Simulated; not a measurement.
# Sn5GeTe6: the cost of one run

Program: an electronic-structure code. Level of theory: DFT PBE, scalar-relativistic, plane waves, PAW, unless a step names another level. These are calculated values, not measurements.

1 further run of the same task is left out (it didn't finish).

### 1 Starting point

It takes space group P4/mmm (No. 123, tetragonal). Conventional cell: a = 4.494 Å, b = 4.494 Å, c = 19.026 Å, α = 90.00°, β = 90.00°, γ = 90.00°. Sn (site symmetry 4mm) is surrounded by 6 Te at 3.18 to 3.26 Å. Around Sn (site symmetry 4mm) lie 6 Te at 3.12 to 3.21 Å. Around Sn (site symmetry 4/mmm) lie 6 Te at 3.18 Å. Ge (site symmetry 4/mmm) has 6 Te at 3.04 to 3.18 Å as nearest neighbours. Around Te (site symmetry 4mm) lie 1 Ge at 3.04 Å and 5 Sn at 3.18 to 3.26 Å. Te (site symmetry 4/mmm) is surrounded by 2 Sn at 3.12 Å and 4 Ge at 3.18 Å. Te (site symmetry 4mm) has 6 Sn at 3.18 to 3.21 Å as nearest neighbours. Te (site symmetry 4/mmm) has 6 Sn at 3.18 to 3.21 Å as nearest neighbours.

Structure file:

```
CELL_PARAMETERS angstrom
4.49390 0.00000 0.00000
0.00000 4.49390 0.00000
0.00000 0.00000 19.02646
ATOMIC_POSITIONS crystal
Sn 0.00000 0.00000 0.66883
Sn 0.50000 0.50000 0.83616
Sn 0.50000 0.50000 0.16384
Sn 0.00000 0.00000 0.33117
Sn 0.50000 0.50000 0.50000
Ge 0.00000 0.00000 0.00000
Te 0.00000 0.00000 0.84032
Te 0.50000 0.50000 0.00000
Te 0.00000 0.00000 0.15968
Te 0.50000 0.50000 0.33268
Te 0.00000 0.00000 0.50000
Te 0.50000 0.50000 0.66732
```

The cell was relaxed beforehand at this level, from a generated guess; it needn't be the stable form of this composition. At a tolerance of 0.05 Å it has space group P4/mmm (No. 123); it has 32.02 Å³/atom, an uncorrected energy of -0.24 eV/atom over the elements.

### 2 Electronic structure at the relaxed geometry

Input file input.yaml:

```yaml
crystal:
  lattice:
    - [4.4939007109, 0.0, 0.0]
    - [0.0, 4.4939007109, 0.0]
    - [0.0, 0.0, 19.0264567084]
  atoms:
    - { symbol: Sn, position: [0.0, 0.0, 0.6688270044] }
    - { symbol: Sn, position: [0.5, 0.5, 0.8361647267] }
    - { symbol: Sn, position: [0.5, 0.5, 0.1638352733] }
    - { symbol: Sn, position: [0.0, 0.0, 0.3311729956] }
    - { symbol: Sn, position: [0.5, 0.5, 0.5] }
    - { symbol: Ge, position: [0.0, 0.0, 0.0] }
    - { symbol: Te, position: [0.0, 0.0, 0.8403211506] }
    - { symbol: Te, position: [0.5, 0.5, 0.0] }
    - { symbol: Te, position: [0.0, 0.0, 0.1596788494] }
    - { symbol: Te, position: [0.5, 0.5, 0.3326758488] }
    - { symbol: Te, position: [0.0, 0.0, 0.5] }
    - { symbol: Te, position: [0.5, 0.5, 0.6673241512] }
basis:
  ecutwfc: 420
kpoints:
  mp_grid: { grid: [8, 8, 2] }
  band_path:
    path:
      - [[0.0, 0.0, 0.0], [0.0, 0.5, 0.0], [0.5, 0.5, 0.0], [0.0, 0.0, 0.0], [0.0, 0.0, 0.5], [0.0, 0.5, 0.5], [0.5, 0.5, 0.5], [0.0, 0.0, 0.5]]
      - [[0.0, 0.5, 0.0], [0.0, 0.5, 0.5]]
      - [[0.5, 0.5, 0.0], [0.5, 0.5, 0.5]]
    npoints: 10
hamiltonian:
  xc: pbe
scf:
  occupations: { method: gaussian, width: 0.1 }
  n_extra_bands: 30
output:
  forces: true
  stress: true
  eigenvalues: true
  populations: true
  dos: { projected: true, de: 0.02, nscf_kmesh: { grid: [10, 10, 3] } }
  bader: false
```

Command:

```bash
$ dft run input.yaml --threads 1 --pin off --max-ram 2560MiB --backend cpu --events-out ev --progress --plain --runs-dir out
```

What time and memory should one allow on 1 thread of Arm Neoverse V2, shared host?

About 6.9 min, with a peak of 1.7 GiB.
